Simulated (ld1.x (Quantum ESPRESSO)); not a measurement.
**Pseudopotential generation for V: TM, PBE**

Task: generate the file, and judge it by its errors in other configurations, its logarithmic derivatives, its ghosts and its cutoff.

Method: ld1.x (Quantum ESPRESSO) 7.5, PBE, scalar-relativistic.

## Step 1: The design

Typed settings, in words:

* element: vanadium (V, Z = 23)
* type: norm-conserving Troullier–Martins (Kleinman–Bylander form)
* frozen core: [Ne]
* valence charge: 13
* reference configuration: 3s2 3p6 3d3 4s2 4p0
* partial waves: 3s (bound): rc 0.85 bohr; 3p (bound): rc 1.40 bohr; 4f channel at 0.05 Ry: rc 1.15 bohr; 3d (bound): rc 1.05 bohr
* occupied shells without a wave: 4s
* local potential: the d channel
* core correction: not asked for

An earlier all-electron run gives the scale for the radii.

All-electron outer shells of the reference configuration (PBE, scalar-relativistic, ld1.x):

| shell | level (eV) | outermost node (bohr) | outermost maximum (bohr) |
| --- | --- | --- | --- |
| 2s | -602.64 | 0.09 | 0.26 |
| 2p | -503.16 | – | 0.21 |
| 3s | -70.24 | 0.38 | 0.82 |
| 3p | -44.04 | 0.35 | 0.84 |
| 3d | -5.16 | – | 0.90 |
| 4s | -4.70 | 1.17 | 2.76 |
| 4p | -1.44 | 1.30 | 3.63 |

## Step 2: Generating the potential

Contents of V.in:

```
 &input
   title='V', zed=23., rel=1, dft='PBE', iswitch=3,
   config='[Ar] 3d3 4s2 4p0 4f-2',
   nld=4, rlderiv=1.55, eminld=-7.0, emaxld=5.0, deld=0.02
 /
 &inputp
   pseudotype=2, tm=.true., lloc=2,
   nlcc=.false.,
   file_pseudopw='V.UPF', file_wfcaegen='ae.wfc', file_wfcncgen='nc.wfc', file_beta='beta', file_chi='chi'
 /
4
3S  1  0   2.00   0.00  0.85  0.85  0.0
3P  2  1   6.00   0.00  1.40  1.40  0.0
4F  4  3  -2.00   0.05  1.15  1.15  0.0
3D  3  2   3.00   0.00  1.05  1.05  0.0
 &test
   configts(1)='3s2 3p6 3d3 4s2 4p0'
 /
```

On the command line:

```
ld1.x < V.in > V.out
```

Output in V.out (without the banner and most projector matrices):

```text
     Program LD1 v.7.5
     --------------------------- All-electron run ----------------------------

     V
     scalar relativistic calculation

     atomic number is 23.00
     dft =PBE   lsd =0 sic =0 latt =0  beta=0.20 tr2=1.0E-14
     Exchange-correlation= PBE
                           (   1   4   3   4   0   0   0)
     mesh =1181 r(mesh) = 100.93793 a.u. xmin = -7.00 dx = 0.01250
     1 Ry =  13.60569312 eV, c = 137.03599908

     n l     nl                  e(Ry)          e(Ha)          e(eV)
     1 0     1S 1( 2.00)      -394.2962      -197.1481     -5364.6728
     2 0     2S 1( 2.00)       -44.2933       -22.1466      -602.6404
     2 1     2P 1( 6.00)       -36.9815       -18.4907      -503.1587
     3 0     3S 1( 2.00)        -5.1622        -2.5811       -70.2352
     3 1     3P 1( 6.00)        -3.2370        -1.6185       -44.0412
     3 2     3D 1( 3.00)        -0.3796        -0.1898        -5.1645
     4 0     4S 1( 2.00)        -0.3456        -0.1728        -4.7020
     4 1     4P 1( 0.00)        -0.1061        -0.0531        -1.4439

     final scf error:  5.3E-15 reached in  29 iterations

     Etot =   -1898.012815 Ry,    -949.006408 Ha,  -25823.779905 eV

     Ekin =    1915.596250 Ry,     957.798125 Ha,   26063.014723 eV
     Encl =   -4517.437358 Ry,   -2258.718679 Ha,  -61462.866400 eV
     Eh   =     794.052679 Ry,     397.026339 Ha,   10803.637071 eV
     Exc  =     -90.224385 Ry,     -45.112193 Ha,   -1227.565299 eV

     normalization and overlap integrals

     s(1S/1S) =  1.000000  <r> =   0.0664  <r2> =    0.0059  r(max) =   0.0435
     s(2S/2S) =  1.000000  <r> =   0.3082  <r2> =    0.1123  r(max) =   0.2565
     s(2P/2P) =  1.000000  <r> =   0.2741  <r2> =    0.0926  r(max) =   0.2074
     s(3S/3S) =  1.000000  <r> =   0.9484  <r2> =    1.0380  r(max) =   0.8204
     s(3P/3P) =  1.000000  <r> =   1.0166  <r2> =    1.2187  r(max) =   0.8411
     s(3D/3D) =  1.000000  <r> =   1.4490  <r2> =    2.8547  r(max) =   0.8954
     s(4S/4S) =  1.000000  <r> =   3.3503  <r2> =   12.9900  r(max) =   2.7580
     s(4P/4P) =  1.000000  <r> =   4.7239  <r2> =   26.4989  r(max) =   3.6310

     ------------------------ End of All-electron run ------------------------

     --------------------- Generating NC pseudopotential ---------------------

      Generating local pot.: lloc=2, matching radius rcloc =   1.0500

      Wfc   3S  rcut= 0.852  Using Troullier-Martins method

      Wfc   3P  rcut= 1.404  Using Troullier-Martins method

      Wfc   4F  rcut= 1.150  Using Troullier-Martins method

     ------------------- End of pseudopotential generation -------------------

     [... the all-electron block is printed once more ...]


     Computing logarithmic derivative in   1.54230
     Computing logarithmic derivative in   1.54230
     Computing the partial wave expansion
     R is outside the sphere for l=    0 j= 0.00
     R is outside the sphere for l=    1 j= 0.00
       no projector for channel:   2
     R is outside the sphere for l=    3 j= 0.00

     ---------------------- Testing the pseudopotential ----------------------

     V
     scalar relativistic calculation

     atomic number is 23.00   valence charge is 13.00
     dft =PBE   lsd =0 sic =0 latt =0  beta=0.20 tr2=1.0E-14
     mesh =1181 r(mesh) = 100.93793 xmin = -7.00 dx = 0.01250

     n l     nl             e AE (Ry)        e PS (Ry)    De AE-PS (Ry)
     1 0     3S   1( 2.00)       -5.16220       -5.16232        0.00013
     2 1     3P   1( 6.00)       -3.23697       -3.23698        0.00001
     3 2     3D   1( 3.00)       -0.37958       -0.37955       -0.00003
     2 0     4S   1( 2.00)       -0.34559       -0.36129        0.01570  !
     3 1     4P   1( 0.00)       -0.10613       -0.10668        0.00056

     eps = 2.4E-15  iter = 23

     Etot =   -1898.012815 Ry,    -949.006408 Ha,  -25823.779905 eV
     Etotps =  -143.341380 Ry,     -71.670690 Ha,   -1950.258823 eV

     Ekin =      65.701288 Ry,      32.850644 Ha,     893.911568 eV
     Encl =    -339.704305 Ry,    -169.852152 Ha,   -4621.912523 eV
     Ehrt =     116.720245 Ry,      58.360122 Ha,    1588.059834 eV
     Ecxc =     -16.654327 Ry,      -8.327163 Ha,    -226.593662 eV
     Epseu=      30.595719 Ry,      15.297859 Ha,     416.275960 eV

     ---------------------- End of pseudopotential test ----------------------
```

Wall time 5.5 s (1 thread, shared host). This counts the later configuration tests of the new file too.

Partial waves on a coarse radial grid (AE all-electron, PS pseudo):

| r (bohr) | 3p AE | 3p PS |
| --- | --- | --- |
| 0.070 | -0.3009 | 0.0197 |
| 0.140 | -0.5355 | 0.0774 |
| 0.210 | -0.4981 | 0.1684 |
| 0.280 | -0.2810 | 0.2854 |
| 0.350 | 0.0087 | 0.4193 |
| 0.420 | 0.2997 | 0.5594 |
| 0.490 | 0.5538 | 0.6953 |
| 0.560 | 0.7560 | 0.8173 |
| 0.630 | 0.9034 | 0.9178 |
| 0.700 | 0.9997 | 0.9919 |
| 0.770 | 1.0522 | 1.0376 |
| 0.840 | 1.0691 | 1.0558 |
| 0.910 | 1.0586 | 1.0493 |
| 0.980 | 1.0280 | 1.0227 |
| 1.050 | 0.9832 | 0.9807 |
| 1.120 | 0.9292 | 0.9283 |
| 1.190 | 0.8698 | 0.8695 |
| 1.260 | 0.8078 | 0.8078 |
| 1.330 | 0.7454 | 0.7454 |
| 1.400 | 0.6842 | 0.6842 |
| 1.470 | 0.6252 | 0.6252 |
| 1.540 | 0.5692 | 0.5692 |
| 1.610 | 0.5164 | 0.5164 |
| 1.680 | 0.4674 | 0.4674 |
| 1.750 | 0.4219 | 0.4219 |
| 1.820 | 0.3801 | 0.3801 |

## Step 3: Transferability test

Contents of V.test.in:

```
 &input
   title='V', zed=23., rel=1, dft='PBE', iswitch=2,
   config='[Ar] 3d3 4s2 4p0 4f-2'
 /
 &test
   file_pseudo='V.UPF', nconf=8,
   configts(1)='3s2 3p6 3d3 4s2 4p0',
   configts(2)='3s2 3p6 3d3 4s1 4p0',
   configts(3)='3s2 3p6 3d3 4s0 4p0',
   configts(4)='3s2 3p6 3d2 4s0 4p0',
   configts(5)='3s2 3p6 3d3 4s0 4p1',
   configts(6)='3s2 3p6 3d3 4s1 4p1',
   configts(7)='3s2 3p6 3d2 4s2 4p1',
   configts(8)='3s2 3p6 3d4 4s0 4p0'
 /
```

On the command line:

```
ld1.x < V.test.in > V.test.out
```

V.test.out, the pseudopotential blocks:

```text
     ---------------------- Testing the pseudopotential ----------------------

     V
     scalar relativistic calculation

     atomic number is 23.00   valence charge is 13.00
     dft =PBE   lsd =0 sic =0 latt =0  beta=0.20 tr2=1.0E-14
     mesh =1181 r(mesh) = 100.93793 xmin = -7.00 dx = 0.01250

     n l     nl             e AE (Ry)        e PS (Ry)    De AE-PS (Ry)
     1 0     3S   1( 2.00)       -5.16220       -5.16232        0.00013
     2 1     3P   1( 6.00)       -3.23697       -3.23698        0.00001
     3 2     3D   1( 3.00)       -0.37958       -0.37955       -0.00003
     2 0     4S   1( 2.00)       -0.34559       -0.36129        0.01570  !
     3 1     4P   1( 0.00)       -0.10613       -0.10668        0.00056

     eps = 1.7E-15  iter = 23

     Etot =   -1898.012815 Ry,    -949.006408 Ha,  -25823.779905 eV
     Etotps =  -143.341380 Ry,     -71.670690 Ha,   -1950.258823 eV

     Ekin =      65.701288 Ry,      32.850644 Ha,     893.911568 eV
     Encl =    -339.704305 Ry,    -169.852152 Ha,   -4621.912523 eV
     Ehrt =     116.720245 Ry,      58.360122 Ha,    1588.059834 eV
     Ecxc =     -16.654327 Ry,      -8.327163 Ha,    -226.593662 eV
     Epseu=      30.595719 Ry,      15.297859 Ha,     416.275960 eV

     ---------------------- End of pseudopotential test ----------------------

     ---------------------- Testing the pseudopotential ----------------------

     V
     [...]
     n l     nl             e AE (Ry)        e PS (Ry)    De AE-PS (Ry)
     1 0     3S   1( 2.00)       -5.72074       -5.73638        0.01564  !
     2 1     3P   1( 6.00)       -3.79624       -3.81157        0.01533  !
     3 2     3D   1( 3.00)       -0.92848       -0.94228        0.01380  !
     2 0     4S   1( 1.00)       -0.80115       -0.82840        0.02724  !
     3 1     4P   1( 0.00)       -0.50232       -0.50820        0.00588  !

     eps = 8.0E-15  iter = 26

     Etot =   -1897.444328 Ry,    -948.722164 Ha,  -25816.045246 eV
     Etotps =  -142.751648 Ry,     -71.375824 Ha,   -1942.235119 eV
     dEtot_ae =       0.568487 Ry
     dEtot_ps =       0.589731 Ry,   Delta E=      -0.021244 Ry

     [...]
     ---------------------- End of pseudopotential test ----------------------

     ---------------------- Testing the pseudopotential ----------------------

     V
     [...]
     n l     nl             e AE (Ry)        e PS (Ry)    De AE-PS (Ry)
     1 0     3S   1( 2.00)       -6.37798       -6.41745        0.03947  !
     2 1     3P   1( 6.00)       -4.45281       -4.49103        0.03822  !
     3 2     3D   1( 3.00)       -1.56677       -1.60126        0.03449  !
     2 0     4S   1( 0.00)       -1.30829       -1.35357        0.04528  !
     3 1     4P   1( 0.00)       -0.95286       -0.96769        0.01483  !

     eps = 7.0E-15  iter = 19

     Etot =   -1896.393594 Ry,    -948.196797 Ha,  -25801.749287 eV
     Etotps =  -141.665509 Ry,     -70.832754 Ha,   -1927.457436 eV
     dEtot_ae =       1.619221 Ry
     dEtot_ps =       1.675871 Ry,   Delta E=      -0.056651 Ry

     [...]
     ---------------------- End of pseudopotential test ----------------------

     ---------------------- Testing the pseudopotential ----------------------

     V
     [...]
     n l     nl             e AE (Ry)        e PS (Ry)    De AE-PS (Ry)
     1 0     3S   1( 2.00)       -7.62866       -7.67598        0.04732  !
     2 1     3P   1( 6.00)       -5.68090       -5.72784        0.04694  !
     3 2     3D   1( 2.00)       -2.71620       -2.75835        0.04216  !
     2 0     4S   1( 0.00)       -2.04038       -2.12514        0.08476  !
     3 1     4P   1( 0.00)       -1.60409       -1.62565        0.02155  !

     eps = 1.8E-15  iter = 27

     Etot =   -1894.269646 Ry,    -947.134823 Ha,  -25772.851499 eV
     Etotps =  -139.502812 Ry,     -69.751406 Ha,   -1898.032448 eV
     dEtot_ae =       3.743169 Ry
     dEtot_ps =       3.838568 Ry,   Delta E=      -0.095399 Ry

     [...]
     ---------------------- End of pseudopotential test ----------------------

     ---------------------- Testing the pseudopotential ----------------------

     V
     [...]
     n l     nl             e AE (Ry)        e PS (Ry)    De AE-PS (Ry)
     1 0     3S   1( 2.00)       -5.81460       -5.84780        0.03320  !
     2 1     3P   1( 6.00)       -3.88968       -3.92183        0.03216  !
     3 2     3D   1( 3.00)       -1.01479       -1.04310        0.02831  !
     2 0     4S   1( 0.00)       -0.85381       -0.88862        0.03481  !
     3 1     4P   1( 1.00)       -0.54932       -0.56017        0.01085  !

     eps = 7.8E-16  iter = 21

     Etot =   -1897.142618 Ry,    -948.571309 Ha,  -25811.940268 eV
     Etotps =  -142.427488 Ry,     -71.213744 Ha,   -1937.824692 eV
     dEtot_ae =       0.870197 Ry
     dEtot_ps =       0.913892 Ry,   Delta E=      -0.043695 Ry

     [...]
     ---------------------- End of pseudopotential test ----------------------

     ---------------------- Testing the pseudopotential ----------------------

     V
     [...]
     n l     nl             e AE (Ry)        e PS (Ry)    De AE-PS (Ry)
     1 0     3S   1( 2.00)       -5.26665       -5.27995        0.01330  !
     2 1     3P   1( 6.00)       -3.34152       -3.35453        0.01301  !
     3 2     3D   1( 3.00)       -0.47760       -0.48876        0.01116  !
     2 0     4S   1( 1.00)       -0.40662       -0.42788        0.02125  !
     3 1     4P   1( 1.00)       -0.15422       -0.15814        0.00393

     eps = 9.8E-15  iter = 22

     Etot =   -1897.766799 Ry,    -948.883399 Ha,  -25820.432680 eV
     Etotps =  -143.079140 Ry,     -71.539570 Ha,   -1946.690865 eV
     dEtot_ae =       0.246017 Ry
     dEtot_ps =       0.262240 Ry,   Delta E=      -0.016224 Ry

     [...]
     ---------------------- End of pseudopotential test ----------------------

     ---------------------- Testing the pseudopotential ----------------------

     V
     [...]
     n l     nl             e AE (Ry)        e PS (Ry)    De AE-PS (Ry)
     1 0     3S   1( 2.00)       -5.64939       -5.62212       -0.02727  !
     2 1     3P   1( 6.00)       -3.70681       -3.68022       -0.02660  !
     3 2     3D   1( 2.00)       -0.78057       -0.75589       -0.02468  !
     2 0     4S   1( 2.00)       -0.48216       -0.50919        0.02703  !
     3 1     4P   1( 1.00)       -0.19073       -0.18946       -0.00127

     eps = 7.1E-15  iter = 30

     Etot =   -1897.588153 Ry,    -948.794076 Ha,  -25818.002079 eV
     Etotps =  -142.926173 Ry,     -71.463086 Ha,   -1944.609645 eV
     dEtot_ae =       0.424662 Ry
     dEtot_ps =       0.415207 Ry,   Delta E=       0.009455 Ry

     [...]
     ---------------------- End of pseudopotential test ----------------------

     ---------------------- Testing the pseudopotential ----------------------

     V
     [...]
     n l     nl             e AE (Ry)        e PS (Ry)    De AE-PS (Ry)
     1 0     3S   1( 2.00)       -5.37892       -5.40518        0.02626  !
     2 1     3P   1( 6.00)       -3.46785       -3.49285        0.02500  !
     3 2     3D   1( 4.00)       -0.66059       -0.68265        0.02206  !
     2 0     4S   1( 0.00)       -0.69797       -0.72285        0.02488  !
     3 1     4P   1( 0.00)       -0.42853       -0.43692        0.00839  !

     eps = 2.7E-15  iter = 19

     Etot =   -1897.483868 Ry,    -948.741934 Ha,  -25816.583212 eV
     Etotps =  -142.784383 Ry,     -71.392191 Ha,   -1942.680493 eV
     dEtot_ae =       0.528947 Ry
     dEtot_ps =       0.556997 Ry,   Delta E=      -0.028050 Ry

     [...]
     ---------------------- End of pseudopotential test ----------------------
```

Excitation and ionisation energies from 3s2 3p6 3d3 4s2 4p0, with the error of the potential. The frozen-core shift comes from a second all-electron run, not shown, with the core orbitals held at their reference shape; it is that run's ΔE less the relaxed one.

```csv
valence configuration,charge,ΔE all-electron (eV),error AE − PS (meV),frozen-core shift (meV)
3s2 3p6 3d3 4s1 4p0,+1,7.735,-289,+0.6
3s2 3p6 3d3 4s0 4p0,+2,22.031,-771,+1.5
3s2 3p6 3d2 4s0 4p0,+3,50.928,-1298,-1.2
3s2 3p6 3d3 4s0 4p1,+1,11.840,-595,+0.8
3s2 3p6 3d3 4s1 4p1,0,3.347,-221,+0.3
3s2 3p6 3d2 4s2 4p1,0,5.778,+129,-2.6
3s2 3p6 3d4 4s0 4p0,+1,7.197,-382,+3.5
```

## Step 4: Logarithmic derivatives

Taken from the files of the generation run. The phase is arctan(r·u′/u) with u = r·R, unwrapped, with energies in Ry. A pole is an energy at which the radial function vanishes at the test radius. The pseudo phase is shifted by a multiple of π to meet the all-electron one at the reference energy. Levels narrower than the energy grid can be missing from the poles. The last column is the largest difference on the grid between −1 and +1 Ry.

| channel | radius (bohr) | reference (Ry) | poles AE | poles PS | window around the reference with phases within 0.05 rad (Ry) | largest difference near zero (rad) |
| --- | --- | --- | --- | --- | --- | --- |
| s | 1.54 | -5.16 | -4.05 | -4.06, 2.80 | below 0.4 | 0.081 |
| p | 1.54 | -3.24 | -1.86 | -1.86 | below 4.3 | 0.004 |
| d | 1.54 | -0.38 | 1.40 | 1.41 | the whole range | 0.001 |
| f | 1.54 | 0.05 | none | none | the whole range | 0.000 |

Phases (rad) along the scan:

| E (Ry) | s AE | s PS | f AE | f PS |
| --- | --- | --- | --- | --- |
| -7.00 | 1.022 | 1.021 | 1.365 | 1.365 |
| -6.48 | 0.788 | 0.785 | 1.360 | 1.360 |
| -5.96 | 0.100 | 0.096 | 1.354 | 1.354 |
| -5.44 | -0.944 | -0.945 | 1.348 | 1.348 |
| -4.92 | -1.351 | -1.351 | 1.341 | 1.341 |
| -4.40 | -1.510 | -1.511 | 1.334 | 1.334 |
| -3.88 | -1.595 | -1.596 | 1.325 | 1.325 |
| -3.36 | -1.649 | -1.651 | 1.316 | 1.316 |
| -2.84 | -1.690 | -1.693 | 1.306 | 1.306 |
| -2.32 | -1.724 | -1.728 | 1.295 | 1.295 |
| -1.80 | -1.754 | -1.761 | 1.282 | 1.282 |
| -1.28 | -1.782 | -1.793 | 1.268 | 1.268 |
| -0.76 | -1.811 | -1.828 | 1.251 | 1.251 |
| -0.24 | -1.842 | -1.868 | 1.232 | 1.232 |
| 0.28 | -1.876 | -1.920 | 1.209 | 1.209 |
| 0.80 | -1.915 | -1.996 | 1.182 | 1.182 |
| 1.32 | -1.961 | -2.139 | 1.148 | 1.148 |
| 1.84 | -2.019 | -2.597 | 1.107 | 1.107 |
| 2.36 | -2.093 | -4.218 | 1.053 | 1.053 |
| 2.88 | -2.193 | -4.756 | 0.983 | 0.983 |
| 3.40 | -2.333 | -4.937 | 0.885 | 0.885 |
| 3.92 | -2.537 | -5.065 | 0.746 | 0.746 |
| 4.44 | -2.829 | -5.196 | 0.539 | 0.539 |
| 4.96 | -3.203 | -5.361 | 0.235 | 0.234 |

## Step 5: Cutoff and ghost test in a Bessel basis

A separate test, outside the generator: the pseudo-atom's Hamiltonian at the reference potential is diagonalised in spherical Bessel functions j_l(qr) that vanish at 20 bohr, with q² up to the cutoff.

All-electron valence levels (Ry): 3s -5.1622, 4s -0.3456, 3p -3.2370, 4p -0.1061, 3d -0.3796. The lowest levels of each channel (Ry) by cutoff; the last column sums, over occupied levels, occupation times the distance from the level at 400 Ry. A positive value at high cutoff is not a bound level.

| cutoff (Ry) | s #1 | s #2 | p #1 | p #2 | f #1 | d #1 | Σ f·Δε (mRy) |
| --- | --- | --- | --- | --- | --- | --- | --- |
| 8 | -4.6832 | -0.3118 | -1.6791 | -0.0420 | 0.1065 | 0.0425 | 11670.4 |
| 15 | -4.7691 | -0.3374 | -2.6745 | -0.0798 | 0.1065 | 0.0385 | 5462.9 |
| 25 | -4.8476 | -0.3391 | -3.1269 | -0.1001 | 0.1065 | 0.0286 | 2558.9 |
| 40 | -5.0446 | -0.3467 | -3.2310 | -0.1060 | 0.1065 | -0.0196 | 1380.3 |
| 55 | -5.1264 | -0.3491 | -3.2367 | -0.1066 | 0.1065 | -0.1110 | 903.8 |
| 80 | -5.1480 | -0.3495 | -3.2368 | -0.1066 | 0.1065 | -0.2530 | 432.4 |
| 110 | -5.1507 | -0.3544 | -3.2370 | -0.1066 | 0.1065 | -0.3504 | 124.3 |
| 160 | -5.1608 | -0.3608 | -3.2370 | -0.1067 | 0.1065 | -0.3789 | 5.9 |
| 230 | -5.1618 | -0.3611 | -3.2370 | -0.1067 | 0.1065 | -0.3795 | 1.7 |
| 260 | -5.1620 | -0.3612 | -3.2370 | -0.1067 | 0.1065 | -0.3795 | 0.9 |
| 350 | -5.1623 | -0.3613 | -3.2370 | -0.1067 | 0.1065 | -0.3795 | 0.0 |
| 400 | -5.1623 | -0.3613 | -3.2370 | -0.1067 | 0.1065 | -0.3795 | 0.0 |

The sum stays within 10 mRy from 160 Ry and within 1 mRy from 260 Ry. The sum leaves out empty levels, which can need more. Ghost test: no level below the all-electron spectrum of its channel (s, p, f, d tested).

## Step 6: Results

```
                                                quantity                               value
               cutoffs for 10 and 1 mRy, occupied levels                   160 Ry and 260 Ry
                                            bound ghosts                          none found
                       largest miss of a reference level                        214 meV (4s)
                            largest test error (AE − PS)  -1298 meV, for 3s2 3p6 3d2 4s0 4p0
largest phase difference near zero energy, channels read                           0.081 rad
```

Already in the reference configuration the 4s level is off by 214 meV; it has no partial wave or projector of its own. The worst unpolarised test, 3s2 3p6 3d2 4s0 4p0, is off by 1298 meV on 50.9 eV; by total energies transferability rates as poor. That test lies far up in energy; among those under 40 eV, nearer to bonding, the largest error is 771 meV. Freezing the core alone would shift it much less, so the error comes from the pseudisation. By its cutoff, 160 Ry for the looser tolerance, it is very hard. It is free of bound ghosts as far as tested. Of the channels read, s scatters worst near zero energy, by up to 0.08 rad.
